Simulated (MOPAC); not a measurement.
# GaHOF (SMILES [OH][Ga][F]): PM3

What is the adiabatic ionisation energy of GaHOF at PM3? 

The calculation is run with MOPAC 23.2.5.

15 further runs of the same task are left out: 15 set aside as unsound or not needed.

## Step 1: The structure to begin with

The species is GaHOF (4 atoms), meant as a doublet with charge 0. SMILES: `[OH][Ga][F]`. All atoms were displaced at random from a relaxed shape. The run starts from this shape.

Bond lengths: O1–Ga2 1.782 Å, Ga2–F3 1.756 Å, O1–H4 0.977 Å. Angles: O1–Ga2–F3 114.3°, Ga2–O1–H4 113.4°.

## Step 2: A structure relaxation at PM3

The input, mol.mop:

```
PM3 CYCLES=300 GNORM=0.02 GRADIENTS EF BONDS DISP DOUBLET AUX(PRECISION=6) THREADS=1
job FGaHO

O     -0.927599 1     0.052116 1    -0.310347 1
Ga     0.791236 1     0.222900 1     0.126756 1
F      1.446223 1    -1.136890 1     1.024158 1
H     -1.276268 1     0.812121 1    -0.815402 1
```

On the command line:

```sh
$ mopac mol.mop
```

mol.out:

```text
MOPAC v23.2.5
PM3 CALCULATION RESULTS
[...]
 *  GNORM      - EXIT WHEN GRADIENT NORM DROPS BELOW 0.020
[...]
           Empirical Formula: H O Ga F  =     4 atoms
      MOLECULAR POINT GROUP   :   Cs
[...]
 CYCLE:     1 TIME:   0.000 TIME LEFT:  2.00D  GRAD.:    56.660 HEAT: -91.12463
[...]
 CYCLE:    28 TIME:   0.008 TIME LEFT:  2.00D  GRAD.:     0.034 HEAT: -92.03990
[...]
     SCF FIELD WAS ACHIEVED
[...]
                              SUM =        -92.03990 KCAL/MOL = FINAL HEAT OF FORMATION
          TOTAL ENERGY            =       -809.74919 EV
          ELECTRONIC ENERGY       =      -1365.71353 EV
          CORE-CORE REPULSION     =        555.96434 EV
          COSMO AREA              =         85.16 SQUARE ANGSTROMS
          COSMO VOLUME            =         67.09 CUBIC ANGSTROMS
          GRADIENT NORM           =          0.03430          =       0.01715 PER ATOM
          IONIZATION POTENTIAL    =         10.375497 EV
          ALPHA SOMO LUMO (EV)    =        -10.375 -1.483
          BETA  SOMO LUMO (EV)    =        -11.178 -1.847
          NO. OF ALPHA ELECTRONS  =          9
          NO. OF BETA  ELECTRONS  =          8
          MOLECULAR WEIGHT        =        105.7407         POINT GROUP:  Cs
[...]
                             CARTESIAN COORDINATES
   1    O       -0.907921940     0.013408440    -0.285439991
   2   Ga        0.831675712     0.264520962     0.118271301
   3    F        1.363881587    -1.155849594     1.008451487
   4    H       -1.333548032     0.702453964    -0.775870201
           Empirical Formula: H O Ga F  =     4 atoms
      MOLECULAR POINT GROUP   :   Cs
[...]
              NET ATOMIC CHARGES AND DIPOLE CONTRIBUTIONS
  ATOM NO.   TYPE          CHARGE      No. of ELECS.   s-Pop       p-Pop
    1          O          -0.421125        6.4211     1.82516     4.59597
    2         Ga           0.732490        2.2675     1.64147     0.62604
    3          F          -0.511198        7.5112     1.68588     5.82532
    4          H           0.199833        0.8002     0.80017
 DIPOLE           X         Y         Z       TOTAL
 POINT-CHG.     0.134     4.416    -2.227     4.948
 HYBRID        -0.517    -0.593     0.142     0.799
 SUM           -0.383     3.823    -2.085     4.372
[...]
                    (S**2)  =    0.776926
[...]
 * JOB ENDED NORMALLY *
[...]
```

It took 0.12 s on 1 thread of Arm Neoverse N1, shared host.

Steps, from the record of the run:

```
step  energy from the first frame kept (eV)  largest force (eV/Å)
   0                                 0.0000                1.8276
   2                                -0.0252                0.6225
   4                                -0.0301                0.1851
   6                                -0.0318                0.1129
   8                                -0.0366                0.2328
  10                                -0.0383                0.0724
  12                                -0.0392                0.1019
  14                                -0.0397                0.0079
  16                                -0.0397                0.0011
  18                                -0.0397                0.0011
  20                                -0.0397                0.0011
  22                                -0.0397                0.0011
  24                                -0.0397                0.0012
  26                                -0.0397                0.0011
  27                                -0.0397                0.0011
```

After the run. Bond lengths: O1–Ga2 1.803 Å, Ga2–F3 1.759 Å, O1–H4 0.947 Å. Angles: O1–Ga2–F3 107.0°, Ga2–O1–H4 116.6°.

## Step 3: The singlet cation: a geometry optimisation at PM3

The input, job.mop:

```
PM3 CYCLES=300 CHARGE=1 DISP GNORM=0.05 AUX(PRECISION=9) THREADS=1
optimise of FGaHO

O     -0.907922 1     0.013408 1    -0.285440 1
Ga     0.831676 1     0.264521 1     0.118271 1
F      1.363882 1    -1.155850 1     1.008451 1
H     -1.333548 1     0.702454 1    -0.775870 1
```

On the command line:

```sh
$ mopac job.mop
```

job.out:

```text
MOPAC v23.2.5
PM3 CALCULATION RESULTS

 *  PM3        - The PM3 Hamiltonian to be used
 *
 *
 *
 *                 CHARGE ON SYSTEM = +1
 *
 *
 *
 *  THREADS=1  - MULTI-THREADING NOT USED
 *  CYCLES=    - DO A MAXIMUM OF 300 STEPS
 *  GNORM      - EXIT WHEN GRADIENT NORM DROPS BELOW 0.050
 *  AUX        - OUTPUT AUXILIARY INFORMATION
 *  DISP       - PRINT DISPERSION AND HYDROGEN BOND ENERGIES
PM3 CYCLES=300 CHARGE=1 DISP GNORM=0.05 AUX(PRECISION=9) THREADS=1
 optimise of FGaHO

   ATOM   CHEMICAL          X               Y               Z
  NUMBER   SYMBOL      (ANGSTROMS)     (ANGSTROMS)     (ANGSTROMS)

     1       O         -0.90792200  *   0.01340800  *  -0.28544000  *
     2      Ga          0.83167600  *   0.26452100  *   0.11827100  *
     3       F          1.36388200  *  -1.15585000  *   1.00845100  *
     4       H         -1.33354800  *   0.70245400  *  -0.77587000  *

          CARTESIAN COORDINATES

    NO.       ATOM           X           Y           Z

     1         O         -0.9079      0.0134     -0.2854
     2        Ga          0.8317      0.2645      0.1183
     3         F          1.3639     -1.1559      1.0085
     4         H         -1.3335      0.7025     -0.7759

           Empirical Formula: H O Ga F  =     4 atoms

      MOLECULAR POINT GROUP   :   Cs

      RHF CALCULATION, NO. OF DOUBLY OCCUPIED LEVELS = 8

          Geometry optimization using EF

          DIAGONAL MATRIX USED AS START HESSIAN

 CYCLE:     1 TIME:   0.000 TIME LEFT:  2.00D  GRAD.:    96.918 HEAT:  146.6404
 CYCLE:     2 TIME:   0.008 TIME LEFT:  2.00D  GRAD.:    33.366 HEAT:  144.3474
 CYCLE:     3 TIME:   0.000 TIME LEFT:  2.00D  GRAD.:    25.488 HEAT:  144.1664
 CYCLE:     4 TIME:   0.008 TIME LEFT:  2.00D  GRAD.:    12.256 HEAT:  144.0788
 CYCLE:     5 TIME:   0.000 TIME LEFT:  2.00D  GRAD.:    11.831 HEAT:  144.0403
 CYCLE:     6 TIME:   0.000 TIME LEFT:  2.00D  GRAD.:     5.792 HEAT:  143.9730
 CYCLE:     7 TIME:   0.000 TIME LEFT:  2.00D  GRAD.:     4.293 HEAT:  143.9127
 CYCLE:     8 TIME:   0.008 TIME LEFT:  2.00D  GRAD.:     5.677 HEAT:  143.8298
 CYCLE:     9 TIME:   0.000 TIME LEFT:  2.00D  GRAD.:     6.137 HEAT:  143.7578
 CYCLE:    10 TIME:   0.008 TIME LEFT:  2.00D  GRAD.:     5.865 HEAT:  143.7156
 CYCLE:    11 TIME:   0.000 TIME LEFT:  2.00D  GRAD.:     6.305 HEAT:  143.6560
 CYCLE:    12 TIME:   0.000 TIME LEFT:  2.00D  GRAD.:     7.323 HEAT:  143.5637
 CYCLE:    13 TIME:   0.008 TIME LEFT:  2.00D  GRAD.:     8.673 HEAT:  143.4531
 CYCLE:    14 TIME:   0.000 TIME LEFT:  2.00D  GRAD.:     6.067 HEAT:  143.4042
 CYCLE:    15 TIME:   0.000 TIME LEFT:  2.00D  GRAD.:     4.637 HEAT:  143.3860
 CYCLE:    16 TIME:   0.000 TIME LEFT:  2.00D  GRAD.:     1.867 HEAT:  143.3853
 CYCLE:    17 TIME:   0.008 TIME LEFT:  2.00D  GRAD.:     0.549 HEAT:  143.3821
 CYCLE:    18 TIME:   0.000 TIME LEFT:  2.00D  GRAD.:     0.522 HEAT:  143.3811
 CYCLE:    19 TIME:   0.000 TIME LEFT:  2.00D  GRAD.:     0.945 HEAT:  143.3812
 CYCLE:    20 TIME:   0.008 TIME LEFT:  2.00D  GRAD.:     0.434 HEAT:  143.3788
 CYCLE:    21 TIME:   0.000 TIME LEFT:  2.00D  GRAD.:     0.348 HEAT:  143.3786
 CYCLE:    22 TIME:   0.008 TIME LEFT:  2.00D  GRAD.:     1.396 HEAT:  143.3798
 CYCLE:    23 TIME:   0.000 TIME LEFT:  2.00D  GRAD.:     0.204 HEAT:  143.3775
 CYCLE:    24 TIME:   0.000 TIME LEFT:  2.00D  GRAD.:     0.117 HEAT:  143.3774
 CYCLE:    25 TIME:   0.008 TIME LEFT:  2.00D  GRAD.:     0.061 HEAT:  143.3773
 CYCLE:    26 TIME:   0.000 TIME LEFT:  2.00D  GRAD.:     0.042 HEAT:  143.3773

     GRADIENT =  0.04162 IS LESS THAN CUTOFF =  0.05000

 -------------------------------------------------------------------------------
 PM3 CYCLES=300 CHARGE=1 DISP GNORM=0.05 AUX(PRECISION=9) THREADS=1
 optimise of FGaHO

     GEOMETRY OPTIMISED USING EIGENVECTOR FOLLOWING (EF).
     SCF FIELD WAS ACHIEVED

                              PM3 CALCULATION

          FINAL HEAT OF FORMATION =        143.37731 KCAL/MOL =     599.89066 KJ/MOL

          TOTAL ENERGY            =     -18437.84269 KCAL/MOL = ELECTRONIC ENERGY + CORE-CORE REPULSION
          ENERGY OF ATOMS         =      18581.22000 KCAL/MOL
                              SUM =        143.37731 KCAL/MOL
          DISPERSION ENERGY       =          0.00000 KCAL/MOL
                              SUM =        143.37731 KCAL/MOL = FINAL HEAT OF FORMATION

          TOTAL ENERGY            =       -799.54053 EV
          ELECTRONIC ENERGY       =      -1343.48395 EV
          CORE-CORE REPULSION     =        543.94341 EV
          COSMO AREA              =         84.72 SQUARE ANGSTROMS
          COSMO VOLUME            =         66.15 CUBIC ANGSTROMS

          GRADIENT NORM           =          0.04162          =       0.02081 PER ATOM
          IONIZATION POTENTIAL    =         18.959603 EV
          HOMO LUMO ENERGIES (EV) =        -18.960 -9.761
          NO. OF FILLED LEVELS    =          8
          MOLECULAR WEIGHT        =        105.7407         POINT GROUP:  Cs

          MOLECULAR DIMENSIONS (Angstroms)

            Atom       Atom       Distance
            H     4    F     3     3.95853
           Ga     2    O     1     0.94996
           Ga     2    H     4     0.00308

          SCF CALCULATIONS        =         32

          WALL-CLOCK TIME         =      0.078 SECONDS
          COMPUTATION TIME        =      0.047 SECONDS

   ATOM   CHEMICAL          X               Y               Z
  NUMBER   SYMBOL      (ANGSTROMS)     (ANGSTROMS)     (ANGSTROMS)

     1       O         -0.94176135  *   0.15693736  *  -0.37052013  *
     2      Ga          0.73333310  *   0.13135502  *   0.15695795  *
     3       F          1.57369478  *  -1.07647109  *   1.03176956  *
     4       H         -1.29163577  *   0.89363918  *  -0.85992842  *

                             CARTESIAN COORDINATES

   1    O       -0.941761346     0.156937358    -0.370520133
   2   Ga        0.733333103     0.131355018     0.156957948
   3    F        1.573694779    -1.076471090     1.031769562
   4    H       -1.291635773     0.893639181    -0.859928419

           Empirical Formula: H O Ga F  =     4 atoms

      MOLECULAR POINT GROUP   :   Cs

                  EIGENVALUES
 -42.42116 -26.93781 -23.13689 -22.06313 -21.22102 -21.14380 -19.73724 -18.95960
  -9.76059  -8.01939  -7.65041  -6.71149  -1.92087

              NET ATOMIC CHARGES AND DIPOLE CONTRIBUTIONS

  ATOM NO.   TYPE          CHARGE      No. of ELECS.   s-Pop       p-Pop
    1          O          -0.334633        6.3346     1.80117     4.53347
    2         Ga           1.325403        1.6746     1.13630     0.53830
    3          F          -0.267303        7.2673     1.62231     5.64499
    4          H           0.276534        0.7235     0.72347
 DIPOLE           X         Y         Z       TOTAL
 POINT-CHG.    -0.491     3.511    -1.951     4.047
 HYBRID        -0.189     0.537    -0.334     0.660
 SUM           -0.680     4.048    -2.285     4.698

          ATOMIC ORBITAL ELECTRON POPULATIONS

     Atom    s        px        py        pz
    1  O   1.80117   1.27182   1.49615   1.76549
    2 Ga   1.13630   0.14904   0.21378   0.17548
    3  F   1.62231   1.91180   1.83836   1.89482
    4  H   0.72347

 *                    *
 * JOB ENDED NORMALLY *
 *                    *

 TOTAL JOB TIME:             0.09 SECONDS

 == MOPAC DONE ==
```

Wall time 0.1 s (1 thread of Arm Neoverse N1, shared host).

Step by step:

```csv
step,energy from the first frame kept (eV),largest force (eV/Å)
0,0.0000,2.7642
2,-0.1073,0.8130
4,-0.1128,0.3058
6,-0.1183,0.1129
8,-0.1250,0.1557
10,-0.1294,0.1884
12,-0.1382,0.2812
14,-0.1411,0.1417
16,-0.1413,0.0147
18,-0.1413,0.0326
20,-0.1414,0.0092
22,-0.1415,0.0063
24,-0.1415,0.0015
25,-0.1415,0.0012
```

After the run. Bond lengths: O1–Ga2 1.756 Å, Ga2–F3 1.712 Å, O1–H4 0.951 Å. Angles: O1–Ga2–F3 129.2°, Ga2–O1–H4 121.1°.

## Step 4: Results

Level: PM3.

```
                                                               quantity           value
                                    run 1, PM3: total energy at the end    -29.75773 Eh
                                              run 1, PM3: dipole moment          4.37 D
                                 run 1, PM3: HOMO energy (over α and β)       -10.38 eV
                                 run 1, PM3: LUMO energy (over α and β)        -1.85 eV
                                          run 1, PM3: heat of formation  -92.0 kcal/mol
                                                       run 1, PM3: ⟨S²⟩           0.777
                                singlet cation: total energy at the end    -29.38257 Eh
                                            singlet cation: HOMO energy       -18.96 eV
                                            singlet cation: LUMO energy        -9.76 eV
                                          singlet cation: HOMO–LUMO gap         9.20 eV
                                      singlet cation: heat of formation  143.4 kcal/mol
adiabatic ionisation energy (to the singlet cation, no zero-point term)       10.209 eV
```

What this shows: The adiabatic ionisation energy (to the singlet cation, no zero-point term) is 10.21 eV (235 kcal/mol). The optimisation (run 1, PM3) took 27 steps and changed the energy by -0.040 eV. The optimisation (singlet cation) took 25 steps and changed the energy by -0.142 eV.
